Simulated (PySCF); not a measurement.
# C₂H₆N₂Si₂: core binding energies at several levels of theory, part 3 of 4

PySCF 2.14.0. Atoms count from 0.

### 7 Core-electron binding energies: HF, X2C

What the job is given:

```
{"job": {"kind": "xps", "xc": "HF"}, "charge": 0, "multiplicity": 1}
C      3.119980    -0.399531    -0.317127
C      1.985421     0.042660    -0.335129
Si     0.276987     0.724982    -0.372159
N     -0.933049    -0.343243    -1.022486
Si    -1.797034    -0.460180     0.491981
N     -0.589774     0.628476     1.133627
H      4.120658    -0.794958    -0.299266
H      0.386457     2.073426    -0.998558
H     -1.068748    -0.752833    -1.933932
H     -3.198941     0.064380     0.476280
H     -1.846156    -1.819887     1.116231
H     -0.415988     1.008914     2.051177
```

Level: delta-SCF UKS HF, pcX-2 on the ionised atom, pcseg-1 elsewhere, spin-free X2C.

Standard output:

```text
ground state, core basis on atom 0 (C), 153 functions
  cycle   1  E = -767.07166674  |g| = 4.50e-01
  cycle   2  E = -767.13759995  |g| = 1.56e-01
  cycle   3  E = -767.14421608  |g| = 7.48e-02
  cycle   4  E = -767.14569346  |g| = 1.13e-02
  cycle   5  E = -767.14572900  |g| = 4.88e-03
  cycle   6  E = -767.14573604  |g| = 1.18e-03
  cycle   7  E = -767.14573663  |g| = 3.40e-04
  E(ground) = -767.14573663 Eh
hole in C 1s of atom 0
  cycle   1  E = -755.89714908  |g| = 1.48e+00
  cycle   2  E = -756.13580997  |g| = 9.71e-01
  cycle   3  E = -756.44701798  |g| = 2.12e-01
  cycle   4  E = -756.46706640  |g| = 5.52e-02
  cycle   5  E = -756.46953865  |g| = 2.81e-02
  cycle   6  E = -756.47192305  |g| = 2.57e-02
  cycle   7  E = -756.47467363  |g| = 2.37e-02
  cycle   8  E = -756.48080935  |g| = 1.74e-02
  cycle   9  E = -756.48232761  |g| = 3.11e-03
  cycle  10  E = -756.48229419  |g| = 3.54e-03
  cycle  11  E = -756.48234423  |g| = 1.37e-03
  cycle  12  E = -756.48234983  |g| = 5.09e-04
  cycle  13  E = -756.48235087  |g| = 8.42e-05
  E(ion) = -756.48235087 Eh   <S^2> = 1.2334   hole on atom = 1.000   binding energy = 290.166 eV
ground state, core basis on atom 1 (C), 153 functions
  cycle   1  E = -767.14777918  |g| = 2.78e-02
  cycle   2  E = -767.14786219  |g| = 9.11e-03
  cycle   3  E = -767.14787676  |g| = 5.77e-03
  cycle   4  E = -767.14788473  |g| = 3.63e-04
  E(ground) = -767.14788473 Eh
hole in C 1s of atom 1
  cycle   1  E = -755.92507763  |g| = 1.49e+00
  cycle   2  E = -756.13855448  |g| = 9.85e-01
  cycle   3  E = -756.46506965  |g| = 2.30e-01
  cycle   4  E = -756.48765596  |g| = 4.98e-02
  cycle   5  E = -756.48984530  |g| = 2.69e-02
  cycle   6  E = -756.49212844  |g| = 2.50e-02
  cycle   7  E = -756.49582853  |g| = 2.29e-02
  cycle   8  E = -756.50292394  |g| = 1.85e-02
  cycle   9  E = -756.50274013  |g| = 8.24e-03
  cycle  10  E = -756.50309230  |g| = 2.82e-03
  cycle  11  E = -756.50310376  |g| = 1.86e-03
  cycle  12  E = -756.50311841  |g| = 4.72e-04
  E(ion) = -756.50311841 Eh   <S^2> = 1.2465   hole on atom = 1.000   binding energy = 289.659 eV
ground state, core basis on atom 2 (Si), 164 functions
  cycle   1  E = -767.22192739  |g| = 7.79e-02
  cycle   2  E = -767.22231513  |g| = 1.08e-02
  cycle   3  E = -767.22233828  |g| = 3.73e-03
  cycle   4  E = -767.22234162  |g| = 9.83e-04
  cycle   5  E = -767.22234198  |g| = 4.50e-04
  E(ground) = -767.22234198 Eh
hole in Si 1s of atom 2
  cycle   1  E = -698.24850228  |g| = 4.32e+00
  cycle   2  E = -699.14596089  |g| = 1.04e+00
  cycle   3  E = -699.27268218  |g| = 1.96e-01
  cycle   4  E = -699.28692262  |g| = 8.68e-02
  cycle   5  E = -699.29073284  |g| = 1.27e-02
  cycle   6  E = -699.29083843  |g| = 4.21e-03
  cycle   7  E = -699.29086278  |g| = 1.75e-03
  cycle   8  E = -699.29086838  |g| = 1.05e-03
  cycle   9  E = -699.29087102  |g| = 6.65e-04
  cycle  10  E = -699.29087281  |g| = 5.25e-04
  cycle  11  E = -699.29087405  |g| = 4.91e-04
  E(ion) = -699.29087405 Eh   <S^2> = 0.7540   hole on atom = 1.000   binding energy = 1848.509 eV
hole in Si 2p of atom 2
  cycle   1  E = -762.96668015  |g| = 1.22e+00
  cycle   2  E = -763.21903680  |g| = 4.69e-01
  cycle   3  E = -763.27831995  |g| = 1.11e-01
  cycle   4  E = -763.28388305  |g| = 3.44e-02
  cycle   5  E = -763.28456987  |g| = 8.81e-03
  cycle   6  E = -763.28465041  |g| = 4.05e-03
  cycle   7  E = -763.28468266  |g| = 1.87e-03
  cycle   8  E = -763.28469070  |g| = 1.07e-03
  cycle   9  E = -763.28469397  |g| = 6.98e-04
  cycle  10  E = -763.28469574  |g| = 6.22e-04
  cycle  11  E = -763.28469740  |g| = 5.98e-04
  cycle  12  E = -763.28470062  |g| = 5.70e-04
  cycle  13  E = -763.28471053  |g| = 4.82e-04
  E(ion) = -763.28471053 Eh   <S^2> = 0.7591   hole on atom = 1.002   binding energy = 107.148 eV
  2p3/2 = 106.964 eV   2p1/2 = 107.560 eV
ground state, core basis on atom 3 (N), 153 functions
  cycle   1  E = -767.16047906  |g| = 3.37e-02
  cycle   2  E = -767.16061684  |g| = 7.01e-03
  cycle   3  E = -767.16062636  |g| = 4.07e-03
  cycle   4  E = -767.16063003  |g| = 5.91e-04
  cycle   5  E = -767.16063018  |g| = 2.60e-04
  E(ground) = -767.16063018 Eh
hole in N 1s of atom 3
  cycle   1  E = -751.62657217  |g| = 1.85e+00
  cycle   2  E = -752.04214714  |g| = 1.04e+00
  cycle   3  E = -752.33162626  |g| = 1.09e-01
  cycle   4  E = -752.33572543  |g| = 2.55e-02
  cycle   5  E = -752.33617364  |g| = 1.56e-02
  cycle   6  E = -752.33644816  |g| = 6.82e-03
  cycle   7  E = -752.33651773  |g| = 2.86e-03
  cycle   8  E = -752.33652541  |g| = 9.08e-04
  cycle   9  E = -752.33652659  |g| = 3.38e-04
  E(ion) = -752.33652659 Eh   <S^2> = 0.7758   hole on atom = 1.000   binding energy = 403.384 eV
ground state, core basis on atom 4 (Si), 164 functions
  cycle   1  E = -767.21991057  |g| = 7.78e-02
  cycle   2  E = -767.22025227  |g| = 1.51e-02
  cycle   3  E = -767.22028579  |g| = 7.61e-03
  cycle   4  E = -767.22029822  |g| = 9.82e-04
  cycle   5  E = -767.22029860  |g| = 3.05e-04
  E(ground) = -767.22029860 Eh
hole in Si 1s of atom 4
  cycle   1  E = -698.25819816  |g| = 4.32e+00
  cycle   2  E = -699.18889307  |g| = 1.01e+00
  cycle   3  E = -699.29497437  |g| = 1.10e-01
  cycle   4  E = -699.29896749  |g| = 3.40e-02
  cycle   5  E = -699.29950184  |g| = 7.78e-03
  cycle   6  E = -699.29954961  |g| = 3.27e-03
  cycle   7  E = -699.29956520  |g| = 1.52e-03
  cycle   8  E = -699.29957059  |g| = 7.90e-04
  cycle   9  E = -699.29957155  |g| = 4.04e-04
  E(ion) = -699.29957155 Eh   <S^2> = 0.7541   hole on atom = 1.000   binding energy = 1848.217 eV
hole in Si 2p of atom 4
  cycle   1  E = -762.97573125  |g| = 1.21e+00
  cycle   2  E = -763.25260872  |g| = 4.15e-01
  cycle   3  E = -763.28942183  |g| = 4.31e-02
  cycle   4  E = -763.29029147  |g| = 1.76e-02
  cycle   5  E = -763.29050124  |g| = 6.86e-03
  cycle   6  E = -763.29055908  |g| = 3.55e-03
  cycle   7  E = -763.29058498  |g| = 1.47e-03
  cycle   8  E = -763.29058990  |g| = 6.56e-04
  cycle   9  E = -763.29059048  |g| = 2.85e-04
  E(ion) = -763.29059048 Eh   <S^2> = 0.7590   hole on atom = 1.002   binding energy = 106.933 eV
  2p3/2 = 106.752 eV   2p1/2 = 107.347 eV
```

Wall time 35 s (1 thread of Arm Neoverse V1, shared host); peak memory 0.55 GiB.

Binding energies by hole, beside the orbital energy of the ground state; the difference holds orbital relaxation and, for a density functional, its self-interaction error:

```tsv
hole	stands for	environment	ΔSCF (eV; 2p as the shell's mean)	−ε (eV)	⟨S²⟩
C1s on C0	C0	terminal alkyne carbon	290.17 (doubtful)	306.1	1.233
C1s on C1	C1	alkyne carbon	289.66 (doubtful)	305.4	1.247
Si1s on Si2	Si2		1848.51	1876.9	0.754
Si2p on Si2	Si2		107.16	115.8	0.759
N1s on N3	N3, N5	nitrogen bonded to 2 Si, H, in a 4-membered ring	403.38	422.7	0.776
Si1s on Si4	Si4		1848.22	1876.5	0.754
Si2p on Si4	Si4		106.95	115.5	0.759
```

Each hole run stands for the others of its class of like atoms.

Doubtful: the ion did not converge, its hole moved, or its ⟨S²⟩ is well above 0.75.

With the spin-orbit splitting: Si2 2p3/2 106.96, 2p1/2 107.56 eV; Si4 2p3/2 106.75, 2p1/2 107.35 eV. The table gives each 2p level as the mean over the whole 2p shell (two parts 2p3/2, one part 2p1/2), which differs a little from the single hole in the log.

### 8 Core-electron binding energies: SCAN, X2C

Settings changed since step 7:

```diff
@@ -1,2 +1,2 @@
-{"job": {"kind": "xps", "xc": "HF"}, "charge": 0, "multiplicity": 1}
+{"job": {"kind": "xps", "basis": "pcX-1"}, "charge": 0, "multiplicity": 1}
 C      3.119980    -0.399531    -0.317127
```

Method: delta-SCF UKS SCAN, pcX-1 on the ionised atom, pcseg-1 elsewhere, spin-free X2C.

Standard output:

```text
ground state, core basis on atom 0 (C), 132 functions
  cycle   1  E = -769.22580021  |g| = 7.65e-01
  cycle   2  E = -768.99470328  |g| = 1.21e+00
  cycle   3  E = -769.34042452  |g| = 2.57e-01
  cycle   4  E = -769.35606461  |g| = 1.17e-01
  cycle   5  E = -769.35937497  |g| = 3.53e-02
  cycle   6  E = -769.35970756  |g| = 4.97e-03
  cycle   7  E = -769.35971860  |g| = 9.99e-04
  cycle   8  E = -769.35971635  |g| = 2.71e-04
  E(ground) = -769.43424389 Eh
hole in C 1s of atom 0
  cycle   1  E = -758.10864168  |g| = 1.50e+00
  cycle   2  E = -753.66289375  |g| = 2.57e+00
  cycle   3  E = -758.00703308  |g| = 1.06e+00
  cycle   4  E = -758.42387839  |g| = 7.07e-01
  cycle   5  E = -758.62498299  |g| = 3.56e-01
  cycle   6  E = -758.67621686  |g| = 1.19e-01
  cycle   7  E = -758.68545954  |g| = 2.69e-02
  cycle   8  E = -758.68614571  |g| = 1.13e-02
  cycle   9  E = -758.68637621  |g| = 6.70e-03
  cycle  10  E = -758.68652362  |g| = 3.79e-03
  cycle  11  E = -758.68656100  |g| = 2.17e-03
  cycle  12  E = -758.68656454  |g| = 1.87e-03
  cycle  13  E = -758.68656672  |g| = 4.14e-04
  E(ion) = -758.75986384 Eh   <S^2> = 0.8505   hole on atom = 1.000   binding energy = 290.465 eV
ground state, core basis on atom 1 (C), 132 functions
  cycle   1  E = -769.35762575  |g| = 6.37e-02
  cycle   2  E = -769.35001317  |g| = 1.79e-01
  cycle   3  E = -769.35855343  |g| = 1.03e-02
  cycle   4  E = -769.35858362  |g| = 4.04e-03
  cycle   5  E = -769.35858750  |g| = 1.38e-03
  cycle   6  E = -769.35858793  |g| = 2.85e-04
  E(ground) = -769.43289741 Eh
hole in C 1s of atom 1
  cycle   1  E = -758.12512628  |g| = 1.50e+00
  cycle   2  E = -752.91608338  |g| = 2.67e+00
  cycle   3  E = -757.75394652  |g| = 1.16e+00
  cycle   4  E = -758.53955345  |g| = 5.57e-01
  cycle   5  E = -758.63559769  |g| = 3.45e-01
  cycle   6  E = -758.68737405  |g| = 1.12e-01
  cycle   7  E = -758.69584728  |g| = 2.25e-02
  cycle   8  E = -758.69646964  |g| = 1.16e-02
  cycle   9  E = -758.69690356  |g| = 7.40e-03
  cycle  10  E = -758.69708409  |g| = 5.16e-03
  cycle  11  E = -758.69712293  |g| = 4.43e-03
  cycle  12  E = -758.69713928  |g| = 1.39e-03
  cycle  13  E = -758.69714153  |g| = 2.68e-04
  E(ion) = -758.77019178 Eh   <S^2> = 0.8629   hole on atom = 1.000   binding energy = 290.147 eV
ground state, core basis on atom 2 (Si), 144 functions
  cycle   1  E = -769.45748798  |g| = 1.86e-01
  cycle   2  E = -769.45463519  |g| = 1.15e-01
  cycle   3  E = -769.44784098  |g| = 1.92e-01
  cycle   4  E = -769.45801227  |g| = 1.30e-02
  cycle   5  E = -769.45804854  |g| = 4.01e-03
  cycle   6  E = -769.45805301  |g| = 9.18e-04
  cycle   7  E = -769.45805410  |g| = 3.06e-04
  E(ground) = -769.49030330 Eh
hole in Si 1s of atom 2
  cycle   1  E = -700.49957480  |g| = 4.35e+00
  cycle   2  E = -700.18433695  |g| = 2.29e+00
  cycle   3  E = -700.34335385  |g| = 1.40e+00
  cycle   4  E = -701.27068713  |g| = 7.08e-01
  cycle   5  E = -701.51379804  |g| = 2.54e-01
  cycle   6  E = -701.54859744  |g| = 4.80e-02
  cycle   7  E = -701.54943306  |g| = 2.74e-02
  cycle   8  E = -701.54976716  |g| = 7.72e-03
  cycle   9  E = -701.54979829  |g| = 2.53e-03
  cycle  10  E = -701.54980289  |g| = 6.91e-04
  cycle  11  E = -701.54980194  |g| = 3.18e-04
  E(ion) = -701.59088039 Eh   <S^2> = 0.7521   hole on atom = 1.000   binding energy = 1847.637 eV
hole in Si 2p of atom 2
  cycle   1  E = -765.16254489  |g| = 1.24e+00
  cycle   2  E = -764.68946280  |g| = 1.34e+00
  cycle   3  E = -765.14901261  |g| = 7.63e-01
  cycle   4  E = -765.44914455  |g| = 2.60e-01
  cycle   5  E = -765.48061835  |g| = 8.32e-02
  cycle   6  E = -765.48416839  |g| = 2.20e-02
  cycle   7  E = -765.48442489  |g| = 6.96e-03
  cycle   8  E = -765.48444277  |g| = 3.52e-03
  cycle   9  E = -765.48444780  |g| = 8.16e-04
  cycle  10  E = -765.48444941  |g| = 1.44e-04
  E(ion) = -765.52771149 Eh   <S^2> = 0.7515   hole on atom = 1.003   binding energy = 107.828 eV
  2p3/2 = 107.658 eV   2p1/2 = 108.282 eV
ground state, core basis on atom 3 (N), 132 functions
  cycle   1  E = -769.35814283  |g| = 4.52e-02
  cycle   2  E = -769.35736965  |g| = 7.04e-02
  cycle   3  E = -769.35841062  |g| = 2.27e-02
  cycle   4  E = -769.35851861  |g| = 1.12e-02
  cycle   5  E = -769.35854691  |g| = 3.04e-03
  cycle   6  E = -769.35854841  |g| = 4.43e-04
  E(ground) = -769.43020528 Eh
hole in N 1s of atom 3
  cycle   1  E = -753.80277180  |g| = 1.87e+00
  cycle   2  E = -753.05380540  |g| = 2.09e+00
  cycle   3  E = -754.39632290  |g| = 5.11e-01
  cycle   4  E = -754.32854466  |g| = 5.53e-01
  cycle   5  E = -754.50836029  |g| = 1.12e-01
  cycle   6  E = -754.51428998  |g| = 4.46e-02
  cycle   7  E = -754.51522471  |g| = 1.13e-02
  cycle   8  E = -754.51528106  |g| = 4.27e-03
  cycle   9  E = -754.51529140  |g| = 9.33e-04
  cycle  10  E = -754.51529257  |g| = 3.51e-04
  E(ion) = -754.58652437 Eh   <S^2> = 0.7648   hole on atom = 1.000   binding energy = 403.917 eV
ground state, core basis on atom 4 (Si), 144 functions
  cycle   1  E = -769.45734230  |g| = 1.86e-01
  cycle   2  E = -769.45685159  |g| = 6.71e-02
  cycle   3  E = -769.45613770  |g| = 8.17e-02
  cycle   4  E = -769.45766453  |g| = 1.67e-02
  cycle   5  E = -769.45769153  |g| = 1.23e-02
  cycle   6  E = -769.45772909  |g| = 8.82e-04
  cycle   7  E = -769.45772899  |g| = 2.08e-04
  E(ground) = -769.48982343 Eh
hole in Si 1s of atom 4
  cycle   1  E = -700.51016863  |g| = 4.35e+00
  cycle   2  E = -699.02690659  |g| = 2.41e+00
  cycle   3  E = -692.23773746  |g| = 3.22e+00
  cycle   4  E = -701.32240139  |g| = 6.40e-01
  cycle   5  E = -701.45353406  |g| = 4.55e-01
  cycle   6  E = -701.55246928  |g| = 9.81e-02
  cycle   7  E = -701.55656896  |g| = 6.88e-02
  cycle   8  E = -701.55706733  |g| = 6.24e-02
  cycle   9  E = -701.55922458  |g| = 7.65e-03
  cycle  10  E = -701.55925694  |g| = 1.89e-03
  cycle  11  E = -701.55925999  |g| = 8.62e-04
  cycle  12  E = -701.55925881  |g| = 4.04e-04
  E(ion) = -701.59962470 Eh   <S^2> = 0.7521   hole on atom = 1.000   binding energy = 1847.386 eV
hole in Si 2p of atom 4
  cycle   1  E = -765.17138780  |g| = 1.23e+00
  cycle   2  E = -763.78893476  |g| = 1.58e+00
  cycle   3  E = -765.13017533  |g| = 7.02e-01
  cycle   4  E = -765.47058226  |g| = 1.86e-01
  cycle   5  E = -765.45244126  |g| = 2.65e-01
  cycle   6  E = -765.48652938  |g| = 8.59e-02
  cycle   7  E = -765.49049012  |g| = 1.41e-02
  cycle   8  E = -765.49058264  |g| = 3.87e-03
  cycle   9  E = -765.49059129  |g| = 1.02e-03
  cycle  10  E = -765.49059191  |g| = 2.91e-04
  E(ion) = -765.53344175 Eh   <S^2> = 0.7517   hole on atom = 1.003   binding energy = 107.659 eV
  2p3/2 = 107.496 eV   2p1/2 = 108.121 eV
```

It took 34 s on 1 thread of Arm Neoverse V1, shared host; peak memory 0.55 GiB.

The holes in one table. −ε is the ground-state orbital energy:

```tsv
hole	stands for	environment	ΔSCF (eV; 2p as the shell's mean)	−ε (eV)	⟨S²⟩
C1s on C0	C0	terminal alkyne carbon	290.46 (doubtful)	273.8	0.850
C1s on C1	C1	alkyne carbon	290.15 (doubtful)	273.3	0.863
Si1s on Si2	Si2		1847.64	1794.3	0.752
Si2p on Si2	Si2		107.87	97.0	0.751
N1s on N3	N3, N5	nitrogen bonded to 2 Si, H, in a 4-membered ring	403.92	385.1	0.765
Si1s on Si4	Si4		1847.39	1794.0	0.752
Si2p on Si4	Si4		107.70	96.7	0.752
```

Each hole run stands for the others of its class of like atoms.

Doubtful: the ion did not converge, its hole moved, or its ⟨S²⟩ is well above 0.75.

With the spin-orbit splitting: Si2 2p3/2 107.66, 2p1/2 108.28 eV; Si4 2p3/2 107.50, 2p1/2 108.12 eV. The table gives each 2p level as the mean over the whole 2p shell (two parts 2p3/2, one part 2p1/2), which differs a little from the single hole in the log.

[end of part 3 of 4]
